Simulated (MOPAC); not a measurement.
**C2H6FSb (SMILES [CH3][Sb]([CH3])[F]): AM1**

Aim: the adiabatic ionisation energy of C2H6FSb at AM1, from 2 runs. 

The calculation is run with MOPAC 23.2.5.

2 further runs of the same task are left out: 1 that didn't finish, 1 set aside as unsound or not needed.

## (1) The structure to begin with

The species is C2H6FSb (10 atoms), meant as a singlet with charge 0. SMILES: `[CH3][Sb]([CH3])[F]`. All atoms were displaced at random from a relaxed shape. The run starts from this shape.

Bond lengths: C1–Sb2 2.140 Å, Sb2–C3 2.154 Å, Sb2–F4 1.946 Å, C1–H5 1.079 Å, C1–H6 1.100 Å, C1–H7 1.122 Å, C3–H8 1.098 Å, C3–H9 1.096 Å, C3–H10 1.074 Å. Some angles: C1–Sb2–C3 94.0°, C1–Sb2–F4 93.7°, C3–Sb2–F4 92.9°, Sb2–C1–H5 108.1°, Sb2–C1–H6 109.0°, Sb2–C1–H7 109.5°, Sb2–C3–H8 108.9°, Sb2–C3–H9 110.0°, Sb2–C3–H10 109.0°, H5–C1–H6 110.9°.

## (2) A geometry optimisation at AM1

input.mop reads:

```
AM1 MULLIK DISP CYCLES=300 GRADIENTS GNORM=0.05 AUX(PRECISION=9) THREADS=1
C2H6FSb charge 0

C     -0.241608     1.371650    -0.760665
Sb     0.276231    -0.677634    -1.096986
C      0.598601    -1.096576     0.990641
F     -1.571572    -1.284953    -1.034236
H     -1.026092     1.402567    -0.020311
H      0.649417     1.914328    -0.411660
H     -0.612366     1.825747    -1.717093
H      1.484733    -0.544613     1.331287
H      0.778702    -2.168034     1.134774
H     -0.262995    -0.780875     1.548292
```

Run with:

```bash
mopac input.mop
```

input.out (excerpt; [...] marks lines left out):

```text
MOPAC v23.2.5
AM1 CALCULATION RESULTS
[...]
 *  GNORM      - EXIT WHEN GRADIENT NORM DROPS BELOW 0.050
[...]
           Empirical Formula: C2 H6 Sb F  =    10 atoms
      MOLECULAR POINT GROUP   :   Cs
[...]
 CYCLE:     1 TIME:   0.000 TIME LEFT:  2.00D  GRAD.:   139.347 HEAT: -22.88251
[...]
 CYCLE:    89 TIME:   0.000 TIME LEFT:  2.00D  GRAD.:     0.041 HEAT: -33.28791
[...]
     SCF FIELD WAS ACHIEVED
[...]
                              SUM =        -33.28791 KCAL/MOL = FINAL HEAT OF FORMATION
          TOTAL ENERGY            =       -946.14805 EV
          ELECTRONIC ENERGY       =      -2503.89657 EV
          CORE-CORE REPULSION     =       1557.74853 EV
          COSMO AREA              =        122.46 SQUARE ANGSTROMS
          COSMO VOLUME            =        115.05 CUBIC ANGSTROMS
          GRADIENT NORM           =          0.04085          =       0.01292 PER ATOM
          IONIZATION POTENTIAL    =          9.320474 EV
          HOMO LUMO ENERGIES (EV) =         -9.320  1.783
          NO. OF FILLED LEVELS    =         13
          MOLECULAR WEIGHT        =        170.8178         POINT GROUP:  Cs
[...]
                             CARTESIAN COORDINATES
   1    C       -0.155622147     1.289617080    -0.821970284
   2   Sb        0.195404909    -0.673924817    -1.043250429
   3    C        0.665913062    -1.087227097     0.863433637
   4    F       -1.619609735    -1.211475385    -0.917031553
   5    H       -1.236274066     1.480224415    -0.629020494
   6    H        0.417062153     1.717222941     0.031497967
   7    H        0.126794812     1.860490268    -1.734745717
   8    H        1.079669628    -0.196917536     1.388251275
   9    H        1.424858403    -1.898622461     0.930468053
  10    H       -0.233011842    -1.422143540     1.430151757
           Empirical Formula: C2 H6 Sb F  =    10 atoms
[...]
              NET ATOMIC CHARGES AND DIPOLE CONTRIBUTIONS
  ATOM NO.   TYPE          CHARGE      No. of ELECS.   s-Pop       p-Pop
    1          C          -0.653674        4.6537     1.31058     3.34310
    2         Sb           1.286574        3.7134     1.75717     1.95625
    3          C          -0.653681        4.6537     1.31059     3.34309
    4          F          -0.510469        7.5105     1.94777     5.56270
    5          H           0.096253        0.9037     0.90375
    6          H           0.084872        0.9151     0.91513
    7          H           0.084500        0.9155     0.91550
    8          H           0.084871        0.9151     0.91513
    9          H           0.084523        0.9155     0.91548
   10          H           0.096231        0.9038     0.90377
 DIPOLE           X         Y         Z       TOTAL
 POINT-CHG.     4.137    -1.199    -3.706     5.682
 HYBRID        -1.911     1.713     3.347     4.217
 SUM            2.227     0.514    -0.359     2.313
[...]
 * JOB ENDED NORMALLY *
[...]
```

Wall time 0.12 s (1 thread of Intel Xeon 6975P-C (Granite Rapids), shared host).

Steps, from the record of the run:

| step | energy from the first frame kept (eV) | largest force (eV/Å) |
| --- | --- | --- |
| 0 | 0.0000 | 3.7462 |
| 4 | -0.4200 | 0.6814 |
| 8 | -0.4393 | 0.0787 |
| 12 | -0.4403 | 0.0146 |
| 16 | -0.4404 | 0.0128 |
| 20 | -0.4404 | 0.0043 |
| 24 | -0.4405 | 0.0169 |
| 28 | -0.4410 | 0.0289 |
| 32 | -0.4425 | 0.0530 |
| 36 | -0.4448 | 0.0230 |
| 40 | -0.4462 | 0.0458 |
| 44 | -0.4481 | 0.0943 |
| 48 | -0.4496 | 0.0592 |
| 52 | -0.4502 | 0.0791 |
| 56 | -0.4504 | 0.0074 |
| 60 | -0.4506 | 0.0046 |
| 64 | -0.4506 | 0.0020 |
| 68 | -0.4506 | 0.0027 |
| 72 | -0.4506 | 0.0195 |
| 76 | -0.4509 | 0.0079 |
| 80 | -0.4511 | 0.0123 |
| 84 | -0.4512 | 0.0059 |
| 88 | -0.4512 | 0.0008 |

After the run. Bond lengths: C1–Sb2 2.007 Å, Sb2–C3 2.007 Å, Sb2–F4 1.897 Å, C1–H5 1.114 Å, C1–H6 1.113 Å, C1–H7 1.113 Å, C3–H8 1.113 Å, C3–H9 1.113 Å, C3–H10 1.114 Å. Some angles: C1–Sb2–C3 97.9°, C1–Sb2–F4 95.9°, C3–Sb2–F4 95.9°, Sb2–C1–H5 110.9°, Sb2–C1–H6 111.7°, Sb2–C1–H7 111.5°, Sb2–C3–H8 111.7°, Sb2–C3–H9 111.5°, Sb2–C3–H10 110.9°, H5–C1–H6 107.5°.

## (3) The doublet cation: a geometry optimisation at AM1

c2h6fsb.mop reads:

```
DOUBLET DISP UHF GNORM=0.05 CHARGE=1 CYCLES=300 AM1 AUX(PRECISION=6) THREADS=1
C2H6FSb

C     -0.155622 +1     1.289617 +1    -0.821970 +1
Sb     0.195405 +1    -0.673925 +1    -1.043250 +1
C      0.665913 +1    -1.087227 +1     0.863434 +1
F     -1.619610 +1    -1.211475 +1    -0.917032 +1
H     -1.236274 +1     1.480224 +1    -0.629020 +1
H      0.417062 +1     1.717223 +1     0.031498 +1
H      0.126795 +1     1.860490 +1    -1.734746 +1
H      1.079670 +1    -0.196918 +1     1.388251 +1
H      1.424858 +1    -1.898622 +1     0.930468 +1
H     -0.233012 +1    -1.422144 +1     1.430152 +1
```

Run with:

```bash
mopac c2h6fsb.mop
```

c2h6fsb.out (excerpt; [...] marks lines left out):

```text
MOPAC v23.2.5
AM1 CALCULATION RESULTS
[...]
 *  GNORM      - EXIT WHEN GRADIENT NORM DROPS BELOW 0.050
[...]
           Empirical Formula: C2 H6 Sb F  =    10 atoms
      MOLECULAR POINT GROUP   :   Cs
[...]
 CYCLE:     1 TIME:   0.000 TIME LEFT:  2.00D  GRAD.:    81.189 HEAT:  176.2785
[...]
 CYCLE:    76 TIME:   0.000 TIME LEFT:  2.00D  GRAD.:     0.046 HEAT:  167.2402
[...]
     SCF FIELD WAS ACHIEVED
[...]
                              SUM =        167.24022 KCAL/MOL = FINAL HEAT OF FORMATION
          TOTAL ENERGY            =       -937.45232 EV
          ELECTRONIC ENERGY       =      -2459.87636 EV
          CORE-CORE REPULSION     =       1522.42404 EV
          COSMO AREA              =        122.39 SQUARE ANGSTROMS
          COSMO VOLUME            =        113.11 CUBIC ANGSTROMS
          GRADIENT NORM           =          0.04602          =       0.01455 PER ATOM
          IONIZATION POTENTIAL    =         15.024335 EV
          ALPHA SOMO LUMO (EV)    =        -15.024 -5.130
          BETA  SOMO LUMO (EV)    =        -17.164 -7.849
          NO. OF ALPHA ELECTRONS  =         13
          NO. OF BETA  ELECTRONS  =         12
          MOLECULAR WEIGHT        =        170.8178         POINT GROUP:  Cs
[...]
              NET ATOMIC CHARGES AND DIPOLE CONTRIBUTIONS
  ATOM NO.   TYPE          CHARGE      No. of ELECS.   s-Pop       p-Pop
    1          C          -0.758679        4.7587     1.31775     3.44093
    2         Sb           1.996425        3.0036     1.53086     1.47271
    3          C          -0.758789        4.7588     1.31775     3.44104
    4          F          -0.454879        7.4549     1.94763     5.50725
    5          H           0.166967        0.8330     0.83303
    6          H           0.158012        0.8420     0.84199
    7          H           0.162956        0.8370     0.83704
    8          H           0.158121        0.8419     0.84188
    9          H           0.162913        0.8371     0.83709
   10          H           0.166955        0.8330     0.83305
 DIPOLE           X         Y         Z       TOTAL
 POINT-CHG.     4.057     0.444    -1.343     4.296
 HYBRID        -1.014     0.605     1.345     1.790
 SUM            3.042     1.049     0.002     3.218
[...]
                    (S**2)  =    0.764144
[...]
 * JOB ENDED NORMALLY *
[...]
```

It took 0.12 s on 1 thread of Intel Xeon 6975P-C (Granite Rapids), shared host.

The path in brief:

| step | energy from the first frame kept (eV) | largest force (eV/Å) |
| --- | --- | --- |
| 0 | 0.0000 | 2.8830 |
| 4 | -0.2011 | 0.8515 |
| 8 | -0.3086 | 1.0727 |
| 12 | -0.3764 | 0.3249 |
| 16 | -0.3839 | 0.0592 |
| 20 | -0.3888 | 0.0775 |
| 24 | -0.3912 | 0.0130 |
| 28 | -0.3912 | 0.0090 |
| 32 | -0.3913 | 0.0040 |
| 36 | -0.3913 | 0.0022 |
| 40 | -0.3913 | 0.0032 |
| 44 | -0.3914 | 0.0086 |
| 48 | -0.3914 | 0.0022 |
| 52 | -0.3914 | 0.0019 |
| 56 | -0.3914 | 0.0022 |
| 60 | -0.3915 | 0.0050 |
| 64 | -0.3917 | 0.0085 |
| 68 | -0.3919 | 0.0173 |
| 72 | -0.3919 | 0.0016 |
| 75 | -0.3919 | 0.0013 |

After the run. Bond lengths: C1–Sb2 1.967 Å, Sb2–C3 1.967 Å, Sb2–F4 1.878 Å, C1–H5 1.121 Å, C1–H6 1.119 Å, C1–H7 1.120 Å, C3–H8 1.119 Å, C3–H9 1.120 Å, C3–H10 1.121 Å. Some angles: C1–Sb2–C3 118.1°, C1–Sb2–F4 105.5°, C3–Sb2–F4 105.4°, Sb2–C1–H5 111.6°, Sb2–C1–H6 112.4°, Sb2–C1–H7 113.6°, Sb2–C3–H8 112.4°, Sb2–C3–H9 113.6°, Sb2–C3–H10 111.6°, H5–C1–H6 107.1°.

## (4) Results

Level: AM1.

| quantity | value |
| --- | --- |
| run 1, AM1: total energy at the end | -34.77030 Eh |
| run 1, AM1: dipole moment | 2.31 D |
| run 1, AM1: HOMO energy | -9.32 eV |
| run 1, AM1: LUMO energy | 1.78 eV |
| run 1, AM1: HOMO–LUMO gap | 11.10 eV |
| run 1, AM1: heat of formation | -33.3 kcal/mol |
| doublet cation: total energy at the end | -34.45074 Eh |
| doublet cation: HOMO energy (over α and β) | -15.02 eV |
| doublet cation: LUMO energy (over α and β) | -7.85 eV |
| doublet cation: heat of formation | 167.2 kcal/mol |
| doublet cation: ⟨S²⟩ | 0.764 |
| adiabatic ionisation energy (to the doublet cation, no zero-point term) | 8.696 eV |

The adiabatic ionisation energy (to the doublet cation, no zero-point term) is 8.70 eV (201 kcal/mol). The optimisation (run 1, AM1) took 88 steps and changed the energy by -0.451 eV. Mulliken charges (run 1, AM1) run from -0.86 on C1 to +1.47 on Sb2. The optimisation (doublet cation) took 75 steps and changed the energy by -0.392 eV.
